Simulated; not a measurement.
# WSe: energy against volume, part 2 of 2

The task, for WSe: follow energy and moments against volume.

DFT PBE, scalar-relativistic, plane waves, PAW. Earlier steps stand in the parts before.

**5. V/V0 = 1.3, start: large parallel starting moments**

input.yaml reads:

```yaml
crystal:
  lattice:
    - [3.4338059733, 0.0, 0.0]
    - [-1.7169029866, 2.9737632045, 0.0]
    - [0.0, 0.0, 8.4138660518]
  atoms:
    - { symbol: W, position: [0.0, 0.0, 0.0], spin: 2.5 }
    - { symbol: W, position: [0.0, 0.0, 0.5], spin: 2.5 }
    - { symbol: Se, position: [0.3333333333, 0.6666666667, 0.25] }
    - { symbol: Se, position: [0.6666666667, 0.3333333333, 0.75] }
basis:
  ecutwfc: 420
kpoints:
  mp_grid: { grid: [18, 18, 6] }
hamiltonian:
  xc: pbe
scf:
  occupations: { method: gaussian, width: 0.1 }
  lower_state_search: "off"
output:
  forces: true
  stress: true
  eigenvalues: true
  populations: true
magnetization:
  spin_polarized: true
```

On the command line:

```
dft run input.yaml --threads 1 --pin off --max-ram 2560MiB --backend cpu --events-out ev --progress --plain --runs-dir out
```

What it wrote:

```text
Warning: RAYON_NUM_THREADS=1 ignored (pool sized by the plan → 1); use --threads N
Engine: dft, x86_64-unknown-linux-gnu
Pseudopotentials: kind: paw
Pseudopotential: W, paw, valence charge 14, recommended cutoff 420 eV (normal), W.paw
Pseudopotential: Se, paw, valence charge 16, recommended cutoff 420 eV (normal), Se.paw
Functional definition: PBE
  parameter kappa = 0.804
  parameter beta = 0.06672455060314922
  exchange = pbe_x(kappa = kappa, mu = beta*pi^2/3)
  correlation = pbe_c(beta = beta)
Crystal: 4 atoms, lattice volume = 85.917 Å³
Basis set: ecut = 420 eV, 1661 PW (Γ), exchange–correlation on 48×48×120 points (8 copies of the dense FFT grid, shifted against one another)
Bands: 39, of which v1, the nominal top of the filled ones, is band 30 counted from 1 (29 counted from 0)
Symmetry: 24 space group operations
Space group: P63/mmc (ITA 194), of the structure as read, at distance tolerance 4.4e-5 Å
Magnetic group: BNS 194.263 (UNI 1493), of the structure as read, at distance tolerance 4.4e-5 Å
k-points: 148 of 1944
Non-local potential: W, projectors of the file, l = 0: 3, l = 1: 2, l = 2: 2, l = 3: 1
Non-local potential: Se, projectors of the file, l = 0: 2, l = 1: 2, l = 2: 3, l = 3: 1
PAW form: soft (Blöchl's): semilocal exchange-correlation on the pseudo side does not see the compensation charge
PAW one-centre angular grid: W, 590 points (default); XC on 64 Gauss nodes
PAW one-centre angular grid: Se, 590 points (default); XC on 64 Gauss nodes
Initial density: superposition of atomic densities (chi_scale 0.1, normalization cell)
Starting moments: Σ|m| = 5 μB on 2 of 4 sites
Initial wavefunctions: pseudopotential atomic-orbital guess
Functional: x = pbe(κ = 0.804, μ = 0.2195149727645171), c = pbe(β = 0.06672455060314922)
iter 1 solved again at ethr=1.15e-3 eV; its pass at ethr=3.10e-3 eV (dr2=6.87e-1 eV) is discarded
SCF iter   1: F=—  HF=-31703.109264 eV  |F-HF|=—  |Δ(HF+E_count)|=         —  Δρ=5.92e-2 (↑5.92e-2 ↓4.87e-2)  dr2=6.89e-1  dr2_m=2.18e0  M=2.590 μB ∫|m|=2.798 μB  β_m=0.30  ethr=1.15e-3  ⟨swp⟩=1.0  Hψ=58082  notcnv=0
preconditioner: auto → Kerker (q_TF=auto, 2.570 Å⁻¹)  [metal: Δε(μ)=0.005 eV  Ē_g=7.380 eV  σ=0.100 eV  W_gap=0.03  n_scr=24 (ndim 8)  ℏωp=19.6 eV  f_vac=0.000  D(μ)=4.20/eV (n_scr^D=36)]
spin=Collinear: Kerker preconditioning applied to the charge; magnetization (m = ρ↑ − ρ↓) channel mixes plain (no charge-response kernel on spin).
SCF iter   2: F=—  HF=-31703.326583 eV  |F-HF|=—  |Δ(HF+E_count)|=   2.17e-1  Δρ=4.23e-2 (↑4.23e-2 ↓3.64e-2)  dr2=3.32e-1  dr2_m=1.16e0  M=2.430 μB ∫|m|=2.666 μB  β_m=0.30  ethr=1.15e-3  ⟨swp⟩=1.5  Hψ=13078  notcnv=0
SCF iter   3: F=—  HF=-31703.437401 eV  |F-HF|=—  |Δ(HF+E_count)|=   1.11e-1  Δρ=2.88e-2 (↑2.61e-2 ↓2.88e-2)  dr2=6.37e-2  dr2_m=5.86e-1  M=2.349 μB ∫|m|=2.614 μB  β_m=0.30  ethr=5.53e-4  ⟨swp⟩=2.0  Hψ=17701  notcnv=0
SCF iter   4: F=—  HF=-31703.522309 eV  |F-HF|=—  |Δ(HF+E_count)|=   8.49e-2  Δρ=2.14e-2 (↑2.14e-2 ↓1.99e-2)  dr2=1.54e-2  dr2_m=3.35e-1  M=2.226 μB ∫|m|=2.482 μB  β_m=0.30  ethr=1.06e-4  ⟨swp⟩=1.9  Hψ=18098  notcnv=0  defer=232
SCF iter   5: F=—  HF=-31703.569714 eV  |F-HF|=—  |Δ(HF+E_count)|=   4.74e-2  Δρ=1.54e-2 (↑1.53e-2 ↓1.54e-2)  dr2=1.60e-3  dr2_m=1.85e-1  M=2.135 μB ∫|m|=2.398 μB  β_m=0.30  ethr=2.56e-5  ⟨swp⟩=2.0  Hψ=15559  notcnv=0  defer=232
SCF iter   6: F=—  HF=-31703.599477 eV  |F-HF|=—  |Δ(HF+E_count)|=   2.98e-2  Δρ=1.19e-2 (↑1.19e-2 ↓1.15e-2)  dr2=2.21e-4  dr2_m=1.08e-1  M=2.047 μB ∫|m|=2.309 μB  β_m=0.30  ethr=2.66e-6  ⟨swp⟩=2.0  Hψ=19542  notcnv=0  defer=232
SCF iter   7: F=—  HF=-31703.617506 eV  |F-HF|=—  |Δ(HF+E_count)|=   1.80e-2  Δρ=9.15e-3 (↑9.15e-3 ↓8.90e-3)  dr2=1.50e-4  dr2_m=6.41e-2  M=1.970 μB ∫|m|=2.232 μB  β_m=0.30  ethr=3.68e-7  ⟨swp⟩=2.0  Hψ=20041  notcnv=0  defer=232
Mixer restart at iter 7: flushing history
spin-set hold released at iteration 7 (site moments contracting): the magnetisation degrees of freedom join the quasi-Newton model from the next iteration; the mixer history was flushed
SCF iter   8: F=—  HF=-31703.629055 eV  |F-HF|=—  |Δ(HF+E_count)|=   1.15e-2  Δρ=7.16e-3 (↑7.16e-3 ↓6.93e-3)  dr2=1.83e-4  dr2_m=3.91e-2  M=1.903 μB ∫|m|=2.162 μB  β_m=0.63  ethr=2.49e-7  ⟨swp⟩=2.0  Hψ=19820  notcnv=0  defer=232
SCF iter   9: F=—  HF=-31703.653265 eV  |F-HF|=—  |Δ(HF+E_count)|=   2.42e-2  Δρ=1.58e-3 (↑1.58e-3 ↓1.58e-3)  dr2=2.02e-4  dr2_m=1.93e-3  M=1.607 μB ∫|m|=1.846 μB  β_m=0.82  ethr=2.49e-7  ⟨swp⟩=3.0  Hψ=23161  notcnv=0  defer=232
SCF iter  10: F=—  HF=-31703.658221 eV  |F-HF|=—  |Δ(HF+E_count)|=   4.96e-3  Δρ=1.04e-3 (↑1.04e-3 ↓8.27e-4)  dr2=1.28e-4  dr2_m=6.75e-4  M=1.445 μB ∫|m|=1.657 μB  β_m=0.91  ethr=2.49e-7  ⟨swp⟩=2.8  Hψ=20965  notcnv=0  defer=232
SCF iter  11: F=—  HF=-31703.660850 eV  |F-HF|=—  |Δ(HF+E_count)|=   2.63e-3  Δρ=5.38e-4 (↑3.52e-4 ↓5.38e-4)  dr2=1.40e-4  dr2_m=1.46e-4  M=1.277 μB ∫|m|=1.458 μB  β_m=0.83  ethr=2.13e-7  ⟨swp⟩=2.7  Hψ=21586  notcnv=0  defer=232
SCF iter  12: F=—  HF=-31703.661398 eV  |F-HF|=—  |Δ(HF+E_count)|=   5.48e-4  Δρ=2.51e-4 (↑2.22e-4 ↓2.51e-4)  dr2=7.23e-6  dr2_m=4.23e-5  M=1.184 μB ∫|m|=1.347 μB  β_m=0.92  ethr=2.13e-7  ⟨swp⟩=2.1  Hψ=20429  notcnv=0  defer=244
SCF iter  13: F=—  HF=-31703.661603 eV  |F-HF|=—  |Δ(HF+E_count)|=   2.05e-4  Δρ=7.73e-5 (↑6.50e-5 ↓7.73e-5)  dr2=2.86e-6  dr2_m=3.40e-6  M=1.086 μB ∫|m|=1.228 μB  β_m=0.96  ethr=1.20e-8  ⟨swp⟩=3.3  Hψ=24923  notcnv=0  defer=345
SCF iter  14: F=—  HF=-31703.661613 eV  |F-HF|=—  |Δ(HF+E_count)|=   9.73e-6  Δρ=2.35e-5 (↑2.35e-5 ↓2.17e-5)  dr2=2.03e-7  dr2_m=3.59e-7  M=1.097 μB ∫|m|=1.241 μB  β_m=0.98  ethr=4.77e-9  ⟨swp⟩=2.0  Hψ=20825  notcnv=0  defer=351
iter 15 did not close the SCF: its close was put off for a magnetic moment that had not settled (scf_convergence_deferred on its scf_iter line)
SCF iter  15: F=-31703.661614 eV  HF=-31703.661614 eV  |F-HF|=1.30e-9  |Δ(HF+E_count)|=   1.26e-6  Δρ=5.04e-6 (↑3.98e-6 ↓5.04e-6)  dr2=2.21e-8  dr2_m=1.09e-8  M=1.103 μB ∫|m|=1.248 μB  β_m=0.99  ethr=1.67e-10  ⟨swp⟩=9.8  Hψ=50526  notcnv=0
iter 16 did not close the SCF: its close was put off for a magnetic moment that had not settled (scf_convergence_deferred on its scf_iter line)
SCF iter  16: F=-31703.661614 eV  HF=-31703.661614 eV  |F-HF|=1.05e-9  |Δ(HF+E_count)|=   3.15e-8  Δρ=1.17e-6 (↑1.09e-6 ↓1.17e-6)  dr2=1.25e-9  dr2_m=7.21e-10  M=1.104 μB ∫|m|=1.249 μB  β_m=0.99  ethr=3.68e-11  ⟨swp⟩=2.0  Hψ=35989  notcnv=0
SCF iter  17: F=-31703.661614 eV  HF=-31703.661614 eV  |F-HF|=2.18e-11  |Δ(HF+E_count)|=   3.05e-9  Δρ=4.03e-7 (↑3.57e-7 ↓4.03e-7)  dr2=1.99e-10  dr2_m=7.12e-11  M=1.104 μB ∫|m|=1.249 μB  ethr=2.09e-12  ⟨swp⟩=1.0  Hψ=32963  notcnv=0
SCF 1 converged in 17 iterations: F = -31703.661614 eV  dr2 = 1.99e-10
SCF converged after 17 iterations
Magnetization: 1.1038 μB (30.5519 up, 29.4481 down)
Absolute magnetization: 1.2439 μB (∫|ρ↑−ρ↓|, with the PAW one-centre terms)
Spin contamination: 0.0175 ħ² per cell (⟨S²⟩ above its minimum at these occupations)
Per-site moments (μB) at R_I (Å): [(0.4595382604993522, 1.1923257039730086), (0.4595382604993527, 1.1923257039730086), (-0.02684778664552241, 1.1923257039730086), (-0.02684778664552235, 1.1923257039730086)]
Free energy (F): -31703.661614 eV
Harris-Foulkes:  -31703.661614 eV  (|F-HF|=2.18e-11)
Internal energy: -31703.634259 eV  (E = F + TS)
E sigma→0 (E₀):  -31703.647937 eV
Entropy (-TS):   -0.027355 eV (-6.839 meV/atom)
Fermi energy:    13.573050 eV
--- Per-component energies (eV) ---
  E_band       = -1042.847407
  E_kinetic    = 1115.882603
  E_local      = -6017.399372  (includes V_loc(G=0)·N_el)
  E_nonlocal   = -1183.171741
  E_hartree    = 2759.810361
  E_xc         = -731.131840
  E_vxc        = -659.490509  (∫ρ·V_xc dr)
  E_paw        = -20950.838598  (= ΣΔE_a)
  E_vpaw       = 181.712138  (= ΣTr[D̂ρ^β])
  E_aug_tail   = -0.001334  (compensation charges beyond the density's cutoff)
  E_ewald      = -6696.784337
  E_smearing   = -0.027355  (= −TS)
  E_closure    = 0.000000  (closes the sum)
  Σ components = -31703.661614   (vs F -31703.661614, Δ=0.00e0)
--- Forces (eV/Å), atoms counted from 1 ---
  atom   1  W     -0.00000000    -0.00000000     0.00000000
  atom   2  W     -0.00000000     0.00000000    -0.00000000
  atom   3  Se     0.00000000    -0.00000000     0.00000000
  atom   4  Se    -0.00000000     0.00000000     0.00000000
  max |Σ_I F_I| component: 2.31e-18 eV/Å
--- Stress (GPa, compression-positive) ---
      -23.615645       0.000000       0.000000
        0.000000     -23.615645       0.000000
        0.000000       0.000000     -28.500244
  P = ⅓ Tr σ = -25.2438 GPa (-252.438 kbar)
--- Band table (eV; the first three rows and the last of 296) ---
  k-point 0 ↑: bands = ["-61.2503", "-61.2502", "-35.1888", "-35.1888", "-35.1754", "-35.1754", "-35.1754", "-35.1754", "-35.1336", "-35.1336", "-35.1336", "-35.1336", "-25.5962", "-25.5860", "-25.3202", "-25.3202", "-25.3195", "-25.3195", "-1.3955", "-0.8302", "5.8110", "9.4226", "9.7145", "11.1271", "11.1271", "12.1911", "12.5867", "12.5867", "13.1488", "13.1488", "13.1504", "13.1504", "13.7733", "13.7733", "14.1108", "15.9721", "15.9721", "18.5615", "19.3956"]
  k-point 1 ↑: bands = ["-61.2503", "-61.2502", "-35.1888", "-35.1888", "-35.1754", "-35.1754", "-35.1754", "-35.1754", "-35.1336", "-35.1336", "-35.1336", "-35.1336", "-25.5955", "-25.5867", "-25.3201", "-25.3201", "-25.3195", "-25.3195", "-1.3623", "-0.8739", "5.9537", "8.6537", "10.4050", "11.1800", "11.1800", "12.1139", "12.3262", "12.3262", "13.1657", "13.1657", "13.2827", "13.2827", "13.9385", "13.9385", "14.3330", "15.8372", "15.8372", "18.1618", "19.3514"]
  k-point 2 ↑: bands = ["-61.2503", "-61.2502", "-35.1888", "-35.1888", "-35.1754", "-35.1754", "-35.1754", "-35.1754", "-35.1336", "-35.1336", "-35.1336", "-35.1336", "-25.5936", "-25.5886", "-25.3200", "-25.3200", "-25.3197", "-25.3197", "-1.2688", "-0.9882", "6.3624", "7.7755", "11.0611", "11.3369", "11.3369", "11.8938", "11.9336", "11.9336", "13.2119", "13.2119", "13.3199", "13.3199", "14.4024", "14.4024", "14.9801", "15.4704", "15.4704", "17.1142", "19.6103"]
  k-point 147 ↓: bands = ["-61.0246", "-61.0246", "-35.1925", "-35.1925", "-35.1795", "-35.1795", "-35.1794", "-35.1794", "-35.1368", "-35.1368", "-35.1367", "-35.1367", "-25.1820", "-25.1820", "-25.1527", "-25.1527", "-25.1526", "-25.1526", "0.3338", "0.3338", "8.2758", "8.2758", "8.3955", "8.3955", "8.9237", "8.9237", "12.3030", "12.3030", "13.7265", "13.7265", "14.3171", "14.3171", "14.8193", "14.8193", "16.3829", "16.3829", "17.0127", "17.0127", "19.0940"]
--- Löwdin populations: 4 sites ---
  site symbol       q [e]    m [muB]
     0      W     13.6888     0.5914
     1      W     13.6888     0.5914
     2     Se     16.1511    -0.0498
     3     Se     16.1511    -0.0498
  spilling = 0.005336 (of n_electrons = 60.000000)
```

Wall time 3.1 min (1 thread of Intel Xeon at 2.50GHz (Skylake/Cascade Lake), shared host); peak memory 0.85 GiB.

Result: -7925.9120 eV/atom at zero smearing, pressure -25.24 GPa and no gap on the mesh. Site moments in spheres: W +0.46 (×2) μB; cell moment 1.10 μB.

**6. What the volume changes**

The cell is scaled evenly at fixed fractional positions; V0 is the volume of the base cell. Start: large parallel starting moments. The moments by site are integrated in spheres around the atoms, sized by the neighbour distance.

```
V/V0  energy above the lowest (meV/atom)  pressure (GPa)  cell moment (μB)  site moments (μB)
1.06                                0.00            -9.3              0.00     none over 0.05
1.12                                79.7           -15.9              0.00     none over 0.05
1.20                                 238           -21.7              0.00     none over 0.05
1.30                                 484           -25.2              1.10       W +0.46 (×2)
```

**7. Results**

What follows sums up all 2 parts.

| quantity | value |
| --- | --- |
| lowest point, start “large parallel starting moments” | V/V0 = 1.06 |

For the start “large parallel starting moments” the lowest point lies at V/V0 = 1.06, the smallest volume tried; all points are expanded cells, and the minimum lies below them. The moments vanish at V/V0 = 1.20 and below and stand from 1.30 up, reaching 0.46 μB: expansion narrows the bands and favours magnetism. Spin-orbit coupling is left out for W.
